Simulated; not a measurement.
# NbCN3: what a guessed cell relaxes into, part 2 of 2

The task: take a trial cell of NbCN3 to zero force and stress.

DFT PBE, scalar-relativistic, plane waves, PAW.

## Step 4: Final relaxation

The end of the coarse run is made exact in the group found at a tolerance of 0.06 Å and reduced to its primitive cell.

The input, input.yaml:

```yaml
crystal:
  lattice:
    - [3.895617455, 0.0, 0.0]
    - [0.0, 3.895617455, 0.0]
    - [0.0, 0.0, 4.1849835339]
  atoms:
    - { symbol: Nb, position: [0.5, 0.5, 0.5671706308] }
    - { symbol: C, position: [0.0, 0.0, 0.7717618364] }
    - { symbol: "N", position: [0.5, 0.5, 0.1236920948] }
    - { symbol: "N", position: [0.5, 0.0, 0.709287739] }
    - { symbol: "N", position: [0.0, 0.5, 0.709287739] }
basis:
  ecutwfc: 420
kpoints:
  mp_grid: { grid: [10, 10, 10] }
hamiltonian:
  xc: pbe
scf:
  occupations: { method: gaussian, width: 0.1 }
output:
  forces: true
  stress: true
  eigenvalues: true
relax:
  adjacent_minimum: "off"
  f_tol: 0.01
  max_steps: 80
  cell: { stress_tol: 0.05 }
```

Launch:

```console
$ dft run input.yaml --threads 1 --pin off --max-ram 2560MiB --backend cpu --events-out ev --progress --plain --runs-dir out
```

Standard output:

```text
Warning: RAYON_NUM_THREADS=1 ignored (pool sized by the plan → 1); use --threads N
Engine: dft, aarch64-unknown-linux-gnu
Pseudopotentials: kind: paw
Pseudopotential: Nb, paw, valence charge 13, recommended cutoff 420 eV (normal), Nb.paw
Pseudopotential: C, paw, valence charge 4, recommended cutoff 420 eV (normal), C.paw
Pseudopotential: N, paw, valence charge 5, recommended cutoff 420 eV (normal), N.paw
Functional definition: PBE
  parameter kappa = 0.804
  parameter beta = 0.06672455060314922
  exchange = pbe_x(kappa = kappa, mu = beta*pi^2/3)
  correlation = pbe_c(beta = beta)
Crystal: 5 atoms, lattice volume = 63.511 Å³
Basis set: ecut = 420 eV, 1261 PW (Γ), exchange–correlation on 54×54×60 points (8 copies of the dense FFT grid, shifted against one another)
Bands: 21, of which v1, the nominal top of the filled ones, is band 16 counted from 1 (15 counted from 0)
Symmetry: 8 space group operations
Space group: P4mm (ITA 99), of the structure as read, at distance tolerance 4.0e-5 Å
k-points: 126 of 1000 (time reversal used)
Non-local potential: Nb, projectors of the file, l = 0: 3, l = 1: 2, l = 2: 2, l = 3: 1
Non-local potential: C, projectors of the file, l = 0: 2, l = 1: 2, l = 2: 1
Non-local potential: N, projectors of the file, l = 0: 2, l = 1: 2, l = 2: 1
PAW form: soft (Blöchl's): semilocal exchange-correlation on the pseudo side does not see the compensation charge
PAW one-centre angular grid: Nb, 590 points (default); XC on 64 Gauss nodes
PAW one-centre angular grid: C, 110 points (default); XC on 64 Gauss nodes
PAW one-centre angular grid: N, 110 points (default); XC on 64 Gauss nodes
Initial density: superposition of atomic densities (neutral atoms: chi_scale 0, normalization atom), corrected by the library's trained network
Initial wavefunctions: pseudopotential atomic-orbital guess
Functional: x = pbe(κ = 0.804, μ = 0.2195149727645171), c = pbe(β = 0.06672455060314922)
SCF iter   1: F=—  HF=-5946.812500 eV  |F-HF|=—  |Δ(HF+E_count)|=         —  Δρ=2.31e-2  dr2=4.33e-1  ethr=1.77e-3  ⟨swp⟩=5.3  Hψ=12476  notcnv=0
preconditioner: auto → LDOS  [metal: Δε(μ)=0.009 eV  Ē_g=8.419 eV  σ=0.100 eV  W_gap=0.05  n_scr=18 (ndim 8)  ℏωp=22.8 eV  f_vac=0.070  D(μ)=4.40/eV (n_scr^D=40)  β→1.0]
SCF iter   2: F=—  HF=-5946.766106 eV  |F-HF|=—  |Δ(HF+E_count)|=   4.64e-2  Δρ=1.10e-2  dr2=7.83e-2  ethr=1.35e-3  ⟨swp⟩=2.0  Hψ=4214  notcnv=0  defer=23
SCF iter   3: F=—  HF=-5946.755429 eV  |F-HF|=—  |Δ(HF+E_count)|=   1.07e-2  Δρ=5.74e-3  dr2=3.34e-2  ethr=2.45e-4  ⟨swp⟩=2.1  Hψ=4106  notcnv=0  defer=23
SCF iter   4: F=—  HF=-5946.751733 eV  |F-HF|=—  |Δ(HF+E_count)|=   3.70e-3  Δρ=2.70e-3  dr2=7.15e-3  ethr=1.04e-4  ⟨swp⟩=1.0  Hψ=2684  notcnv=0  defer=23
SCF iter   5: F=—  HF=-5946.750901 eV  |F-HF|=—  |Δ(HF+E_count)|=   8.33e-4  Δρ=8.50e-4  dr2=7.17e-4  ethr=2.24e-5  ⟨swp⟩=1.0  Hψ=2655  notcnv=0  defer=23
SCF iter   6: F=—  HF=-5946.750833 eV  |F-HF|=—  |Δ(HF+E_count)|=   6.75e-5  Δρ=2.21e-4  dr2=3.50e-5  ethr=2.24e-6  ⟨swp⟩=1.5  Hψ=2845  notcnv=0  defer=23
SCF iter   7: F=—  HF=-5946.750849 eV  |F-HF|=—  |Δ(HF+E_count)|=   1.61e-5  Δρ=5.61e-5  dr2=1.89e-6  ethr=1.10e-7  ⟨swp⟩=2.2  Hψ=3868  notcnv=0  defer=23
SCF iter   8: F=-5946.750849 eV  HF=-5946.750849 eV  |F-HF|=1.37e-8  |Δ(HF+E_count)|=   7.26e-8  Δρ=1.31e-5  dr2=7.51e-8  ethr=3.13e-10  ⟨swp⟩=4.7  Hψ=12011  notcnv=0
the search or the solves at the SCF's close seem to have found levels that the self-consistency loop had missed (the run counts 1). By its estimate they hold under 1e-12 electrons; where the run keeps them, the occupations were computed again with them
SCF 1 converged in 8 iterations: F = -5946.750849 eV  dr2 = 7.51e-8
relax step   1: F+E_penalty+E_count = -5946.75084941 eV  Δ(F+E_penalty+E_count) = +0.000e0 eV  max|allowed force component| = 1.551e-1 eV/Å  Δτ_max = 0.0000 Å  P = +0.163 GPa  Ω = 63.511 Å³  (8 SCF iters, dr2 threshold 1.00e-7 eV, accepted)
Crystal: 5 atoms, lattice volume = 63.578 Å³
Basis set: ecut = 420 eV, 1263 PW (Γ), exchange–correlation on 54×54×60 points (8 copies of the dense FFT grid, shifted against one another)
Initial density: handed on by an earlier stage of this run
Initial wavefunctions: those handed on with the density
iter 1 solved again at ethr=1.73e-5 eV; its pass at ethr=3.10e-3 eV (dr2=5.55e-3 eV) is discarded
SCF iter   1: F=—  HF=-5946.760084 eV  |F-HF|=—  |Δ(HF+E_count)|=         —  Δρ=2.61e-3  dr2=5.47e-3  ethr=1.73e-5  ⟨swp⟩=1.8  Hψ=16715  notcnv=0
preconditioner: auto → LDOS  [metal: Δε(μ)=0.018 eV  Ē_g=8.401 eV  σ=0.100 eV  W_gap=0.10  n_scr=18 (ndim 8)  ℏωp=22.8 eV  f_vac=0.073  D(μ)=4.05/eV (n_scr^D=32)  β→1.0]
SCF iter   2: F=—  HF=-5946.759561 eV  |F-HF|=—  |Δ(HF+E_count)|=   5.23e-4  Δρ=1.02e-3  dr2=9.49e-4  ethr=1.71e-5  ⟨swp⟩=2.0  Hψ=3140  notcnv=0
SCF iter   3: F=—  HF=-5946.759503 eV  |F-HF|=—  |Δ(HF+E_count)|=   5.81e-5  Δρ=7.72e-4  dr2=4.90e-4  ethr=2.96e-6  ⟨swp⟩=2.0  Hψ=3901  notcnv=0
SCF iter   4: F=—  HF=-5946.759431 eV  |F-HF|=—  |Δ(HF+E_count)|=   7.19e-5  Δρ=2.45e-4  dr2=5.07e-5  ethr=1.53e-6  ⟨swp⟩=2.2  Hψ=3343  notcnv=0
SCF iter   5: F=—  HF=-5946.759426 eV  |F-HF|=—  |Δ(HF+E_count)|=   5.26e-6  Δρ=8.50e-5  dr2=5.04e-6  ethr=1.58e-7  ⟨swp⟩=1.4  Hψ=2862  notcnv=0
SCF iter   6: F=-5946.759426 eV  HF=-5946.759426 eV  |F-HF|=1.17e-7  |Δ(HF+E_count)|=   4.05e-7  Δρ=1.75e-5  dr2=2.23e-7  ethr=1.56e-9  ⟨swp⟩=3.4  Hψ=10004  notcnv=0
SCF 2 converged in 6 iterations: F = -5946.759426 eV  dr2 = 2.23e-7
relax step   2: F+E_penalty+E_count = -5946.75942551 eV  Δ(F+E_penalty+E_count) = -8.576e-3 eV  max|allowed force component| = 1.397e-1 eV/Å  Δτ_max = 0.0149 Å  P = -0.431 GPa  Ω = 63.578 Å³  energy of the carried Pulay correction = -1.921e-4 eV  (6 SCF iters, dr2 threshold 5.00e-7 eV, accepted)
Crystal: 5 atoms, lattice volume = 62.312 Å³
Basis set: ecut = 420 eV, 1231 PW (Γ), exchange–correlation on 54×54×60 points (8 copies of the dense FFT grid, shifted against one another)
iter 1 solved again at ethr=5.06e-5 eV; its pass at ethr=3.10e-3 eV (dr2=1.62e-2 eV) is discarded
SCF iter   1: F=—  HF=-5946.778868 eV  |F-HF|=—  |Δ(HF+E_count)|=         —  Δρ=7.10e-3  dr2=1.61e-2  ethr=5.06e-5  ⟨swp⟩=1.2  Hψ=17625  notcnv=0
preconditioner: auto → LDOS  [metal: Δε(μ)=0.017 eV  Ē_g=8.554 eV  σ=0.100 eV  W_gap=0.10  n_scr=18 (ndim 8)  ℏωp=23.0 eV  f_vac=0.068  D(μ)=3.94/eV (n_scr^D=40)  β→1.0]
SCF iter   2: F=—  HF=-5946.777708 eV  |F-HF|=—  |Δ(HF+E_count)|=   1.16e-3  Δρ=1.89e-3  dr2=3.33e-3  ethr=5.04e-5  ⟨swp⟩=2.3  Hψ=4149  notcnv=0
SCF iter   3: F=—  HF=-5946.777397 eV  |F-HF|=—  |Δ(HF+E_count)|=   3.11e-4  Δρ=1.05e-3  dr2=5.79e-4  ethr=1.04e-5  ⟨swp⟩=2.1  Hψ=3670  notcnv=0
SCF iter   4: F=—  HF=-5946.777289 eV  |F-HF|=—  |Δ(HF+E_count)|=   1.08e-4  Δρ=3.91e-4  dr2=1.22e-4  ethr=1.81e-6  ⟨swp⟩=2.1  Hψ=3544  notcnv=0
SCF iter   5: F=—  HF=-5946.777240 eV  |F-HF|=—  |Δ(HF+E_count)|=   4.93e-5  Δρ=1.61e-4  dr2=2.71e-5  ethr=3.81e-7  ⟨swp⟩=1.3  Hψ=2862  notcnv=0
SCF iter   6: F=—  HF=-5946.777237 eV  |F-HF|=—  |Δ(HF+E_count)|=   2.66e-6  Δρ=6.00e-5  dr2=3.14e-6  ethr=8.48e-8  ⟨swp⟩=1.0  Hψ=2657  notcnv=0
SCF iter   7: F=-5946.777236 eV  HF=-5946.777237 eV  |F-HF|=2.20e-7  |Δ(HF+E_count)|=   2.61e-7  Δρ=1.79e-5  dr2=2.80e-7  ethr=1.56e-9  ⟨swp⟩=3.2  Hψ=9450  notcnv=0
the search or the solves at the SCF's close seem to have found levels that the self-consistency loop had missed (the run counts 1). By its estimate they hold under 1e-12 electrons; where the run keeps them, the occupations were computed again with them
SCF 3 converged in 7 iterations: F = -5946.777236 eV  dr2 = 2.80e-7
relax step   3: F+E_penalty+E_count = -5946.77723648 eV  Δ(F+E_penalty+E_count) = -1.781e-2 eV  max|allowed force component| = 2.329e-1 eV/Å  Δτ_max = 0.0428 Å  P = +0.067 GPa  Ω = 62.312 Å³  energy of the carried Pulay correction = +3.478e-3 eV  (7 SCF iters, dr2 threshold 5.00e-7 eV, accepted)
[... 10 lines left out ...]
relax step   4: F+E_penalty+E_count = -5946.77847451 eV  Δ(F+E_penalty+E_count) = -1.238e-3 eV  max|allowed force component| = 5.072e-2 eV/Å  Δτ_max = 0.0095 Å  P = -0.237 GPa  Ω = 62.551 Å³  energy of the carried Pulay correction = +2.777e-3 eV  (6 SCF iters, dr2 threshold 5.00e-7 eV, accepted)
[... 10 lines left out ...]
relax step   5: F+E_penalty+E_count = -5946.77914002 eV  Δ(F+E_penalty+E_count) = -6.655e-4 eV  max|allowed force component| = 1.498e-2 eV/Å  Δτ_max = 0.0061 Å  P = +0.053 GPa  Ω = 62.417 Å³  energy of the carried Pulay correction = +3.169e-3 eV  (6 SCF iters, dr2 threshold 2.28e-7 eV, accepted)
[... 12 lines left out ...]
relax step   6: F+E_penalty+E_count = -5946.77944767 eV  Δ(F+E_penalty+E_count) = -3.076e-4 eV  max|allowed force component| = 1.872e-2 eV/Å  Δτ_max = 0.0067 Å  P = -0.036 GPa  Ω = 62.339 Å³  energy of the carried Pulay correction = +3.397e-3 eV  (7 SCF iters, dr2 threshold 1.40e-8 eV, accepted)
[... 10 lines left out ...]
relax step   7: F+E_penalty+E_count = -5946.77948416 eV  Δ(F+E_penalty+E_count) = -3.649e-5 eV  max|allowed force component| = 4.692e-4 eV/Å  Δτ_max = 0.0014 Å  P = +0.001 GPa  Ω = 62.331 Å³  energy of the carried Pulay correction = +3.421e-3 eV  (6 SCF iters, dr2 threshold 2.19e-8 eV, accepted)
[... 11 lines left out ...]
relax step   8: F+E_penalty+E_count = -5946.77802378 eV  Δ(F+E_penalty+E_count) = +1.460e-3 eV  max|allowed force component| = 8.161e-4 eV/Å  Δτ_max = 0.0000 Å  P = -0.026 GPa  Ω = 62.331 Å³  stress off target by 1.73e-1 GPa  SCF on the basis re-selected at this cell (its energy is not comparable with the rows above)  (7 SCF iters)
[... 12 lines left out ...]
relax step   9: F+E_penalty+E_count = -5946.77855066 eV  Δ(F+E_penalty+E_count) = -5.269e-4 eV  max|allowed force component| = 8.531e-3 eV/Å  Δτ_max = 0.0084 Å  P = -0.006 GPa  Ω = 62.221 Å³  energy of the carried Pulay correction = +2.509e-4 eV  (7 SCF iters, dr2 threshold 7.44e-8 eV, accepted)
iter 1 solved again at ethr=5.15e-8 eV; its pass at ethr=3.10e-3 eV (dr2=1.65e-5 eV) is discarded
SCF iter   1: F=—  HF=-5946.778369 eV  |F-HF|=—  |Δ(HF+E_count)|=         —  Δρ=2.58e-5  dr2=7.11e-8  ethr=5.15e-8  ⟨swp⟩=3.3  Hψ=19657  notcnv=0
preconditioner: auto → LDOS  [metal: Δε(μ)=0.006 eV  Ē_g=8.598 eV  σ=0.100 eV  W_gap=0.03  n_scr=18 (ndim 8)  ℏωp=23.1 eV  f_vac=0.065  D(μ)=3.86/eV (n_scr^D=32)  β→1.0]
SCF iter   2: F=—  HF=-5946.778342 eV  |F-HF|=—  |Δ(HF+E_count)|=   2.70e-5  Δρ=7.04e-6  dr2=9.40e-9  ethr=2.22e-10  ⟨swp⟩=2.3  Hψ=4751  notcnv=0
SCF iter   3: F=—  HF=-5946.778342 eV  |F-HF|=—  |Δ(HF+E_count)|=  3.85e-10  Δρ=1.62e-6  dr2=1.11e-9  ethr=2.94e-11  ⟨swp⟩=2.0  Hψ=3888  notcnv=0
SCF iter   4: F=—  HF=-5946.778342 eV  |F-HF|=—  |Δ(HF+E_count)|=  9.82e-11  Δρ=5.09e-7  dr2=1.49e-10  ethr=3.48e-12  ⟨swp⟩=2.0  Hψ=3963  notcnv=0
SCF iter   5: F=-5946.778342 eV  HF=-5946.778342 eV  |F-HF|=1.55e-11  |Δ(HF+E_count)|=  1.36e-11  Δρ=2.31e-7  dr2=2.36e-11  ethr=1.00e-12  ⟨swp⟩=4.7  Hψ=9632  notcnv=0
SCF 10 converged in 5 iterations: F = -5946.778342 eV  dr2 = 2.36e-11
relax step  10: F+E_penalty+E_count = -5946.77834181 eV  Δ(F+E_penalty+E_count) = +2.089e-4 eV  max|allowed force component| = 8.426e-3 eV/Å  Δτ_max = 0.0000 Å  P = -0.008 GPa  Ω = 62.221 Å³  stress off target by 4.53e-2 GPa  SCF on the basis re-selected at this cell (its energy is not comparable with the rows above)  (5 SCF iters)
basis re-selected at this cell: Δ(F+E_penalty+E_count) = +2.089e-4 eV, ΔP = -0.002 GPa vs the last step (what re-selecting the basis moved, of the pressure what is left beyond the Pulay correction that the steps carried, after the strain that the cell walked since its last selection, with what the two solves' SCF thresholds leave and, on support functions, any second-order correction that the steps lacked; it is no measure of the basis error at this ecutwfc). This SCF's stress stands 4.53e-2 GPa from its target on what of the cell is left free (relax.cell.stress_tol is 5.00e-2 GPa) and its largest allowed force component is 8.43e-3 eV/Å (relax.f_tol is 1.00e-2 eV/Å): within both
SCF converged after 5 iterations
Free energy (F): -5946.778342 eV
Harris-Foulkes:  -5946.778342 eV  (|F-HF|=1.55e-11)
Internal energy: -5946.759028 eV  (E = F + TS)
E sigma→0 (E₀):  -5946.768685 eV
Entropy (-TS):   -0.019313 eV (-3.863 meV/atom)
Fermi energy:    7.350753 eV
--- Per-component energies (eV) ---
  E_band       = -200.138160
  E_kinetic    = 849.188357
  E_local      = -2022.282922  (includes V_loc(G=0)·N_el)
  E_nonlocal   = 284.866206
  E_hartree    = 672.604105
  E_xc         = -396.780616
  E_vxc        = -491.965123  (∫ρ·V_xc dr)
  E_paw        = -3549.031116  (= ΣΔE_a)
  E_vpaw       = -165.153181  (= ΣTr[D̂ρ^β])
  E_aug_tail   = 0.000274  (compensation charges beyond the density's cutoff)
  E_ewald      = -1785.323317
  E_smearing   = -0.019313  (= −TS)
  E_closure    = 0.000000  (closes the sum)
  Σ components = -5946.778342   (vs F -5946.778342, Δ=0.00e0)
--- Forces (eV/Å), atoms counted from 1 ---
  atom   1  Nb    -0.00000000     0.00000000    -0.00507596
  atom   2  C     -0.00000000     0.00000000    -0.00047625
  atom   3  N     -0.00000000     0.00000000     0.00842581
  atom   4  N     -0.00000000     0.00000000    -0.00143691
  atom   5  N      0.00000000    -0.00000000    -0.00143691
  max |Σ_I F_I| component: 2.21e-7 eV/Å
--- Stress (GPa, compression-positive) ---
       -0.035237       0.000000      -0.000000
        0.000000      -0.035237      -0.000000
       -0.000000      -0.000000       0.045323
  P = ⅓ Tr σ = -0.0084 GPa (-0.084 kbar)
--- Band table (eV; the first three rows and the last of 126) ---
  k-point 0: bands = ["-47.1844", "-23.4361", "-23.4361", "-23.3495", "-8.8491", "-6.0231", "-4.8548", "1.1152", "1.1152", "1.6845", "3.7912", "5.1482", "5.1482", "5.5679", "6.8022", "6.8022", "7.2570", "8.6477", "9.0131", "12.7210", "13.2564"]
  k-point 1: bands = ["-47.1844", "-23.4359", "-23.4359", "-23.3530", "-8.8329", "-6.0211", "-4.8026", "1.1054", "1.1054", "1.6717", "3.6671", "5.0518", "5.0518", "5.5433", "6.9448", "6.9448", "7.0057", "8.6510", "9.1249", "12.8340", "13.2661"]
  k-point 2: bands = ["-47.1843", "-23.4354", "-23.4354", "-23.3623", "-8.7909", "-6.0156", "-4.6578", "1.0794", "1.0794", "1.6329", "3.3415", "4.8525", "4.8525", "5.4798", "6.4752", "7.2654", "7.2654", "8.6598", "9.3315", "13.1757", "13.2917"]
  k-point 125: bands = ["-47.1755", "-23.5621", "-23.5621", "-23.3626", "-6.2604", "-6.2604", "-4.3246", "-4.0479", "2.5107", "3.5976", "4.0499", "4.0499", "4.6437", "5.6920", "7.1974", "7.6088", "7.6088", "9.3293", "10.0109", "10.0109", "11.8727"]
--- Relaxed structure (8 steps of the walk, 8 accepted, 2 SCFs on fresh bases) ---
  F+E_penalty+E_count = -5946.77834181 eV   max|allowed force component| = 8.426e-3 eV/Å   (the final SCF, on the basis selected at the relaxed cell)
  cell:  # Å, volume = 62.2215 Å³
    - [3.808793220148049, 0.0, 1.7958554365087164e-32]
    - [0.0, 3.808793220148049, 0.0]
    - [1.929251400546919e-32, 0.0, 4.289093861042744]
  atoms:
    - { symbol: Nb, position: [0.5, 0.5, 0.5508695690792237] }
    - { symbol: C, position: [6.581483598125794e-34, 0.0, 0.768803021715446] }
    - { symbol: N, position: [0.5, 0.5, 0.11909714089309008] }
    - { symbol: N, position: [0.5, 0.0, 0.72121515415612] }
    - { symbol: N, position: [5.385692916212804e-33, 0.5, 0.72121515415612] }
```

Run time: 2.8 min. Hardware: 1 thread of Arm Neoverse V2, shared host; peak memory 0.47 GiB.

Step by step:

```csv
step,energy from step 1 (eV/cell),largest force component (eV/Å),pressure (GPa),volume (Å³)
1,0.0000,0.1551,0.16,63.51
2,-0.0086,0.1397,-0.43,63.58
3,-0.0264,0.2329,0.07,62.31
4,-0.0276,0.0507,-0.24,62.55
5,-0.0283,0.0150,0.05,62.42
6,-0.0286,0.0187,-0.04,62.34
7,-0.0286,0.0005,0.00,62.33
8,-0.0272,0.0008,-0.03,62.33
9,-0.0277,0.0085,-0.01,62.22
10,-0.0275,0.0084,-0.01,62.22
```

Step 1 is the start. Steps 8, 10 each repeat the geometry before them on a plane-wave basis chosen anew, so the energy can jump there without any move.

|  | before | after | change |
| --- | --- | --- | --- |
| a (Å) | 3.896 | 3.809 | -2.2 % |
| b (Å) | 3.896 | 3.809 | -2.2 % |
| c (Å) | 4.185 | 4.289 | +2.5 % |
| volume (Å³/atom) | 12.70 | 12.44 | -2.0 % |
| shortest distance (Å) | 1.856 | 1.852 | -0.2 % |
| space group (0.01 Å) | P4mm | P4mm | same |

The run keeps the 8 symmetry operations of the start, so it could not have lowered the symmetry.

## Step 5: Summary of results

The summary covers parts 1 to 2. Changes of volume or cell count from the first structure of part 1.

| quantity | value |
| --- | --- |
| symmetry at the end (tolerance 0.05 Å) | space group P4mm (No. 99) |
| conventional cell | a = 3.809 Å, b = 3.809 Å, c = 4.289 Å, α = 90.00°, β = 90.00°, γ = 90.00° |
| volume | 12.44 Å³/atom |
| energy over the elements (uncorrected; H, N, O, F and Cl as molecules) | +1.70 eV/atom |
| gap on the mesh | none (metal) |

**Reading.** The space group P4mm (No. 99) is kept, and the volume per atom grows by 19.4 % from the first guess. With a positive formation energy it can't be a ground state. No finished test with a distortion of lower symmetry is shown, so the end may be a saddle point. Other magnetic orders were not searched.
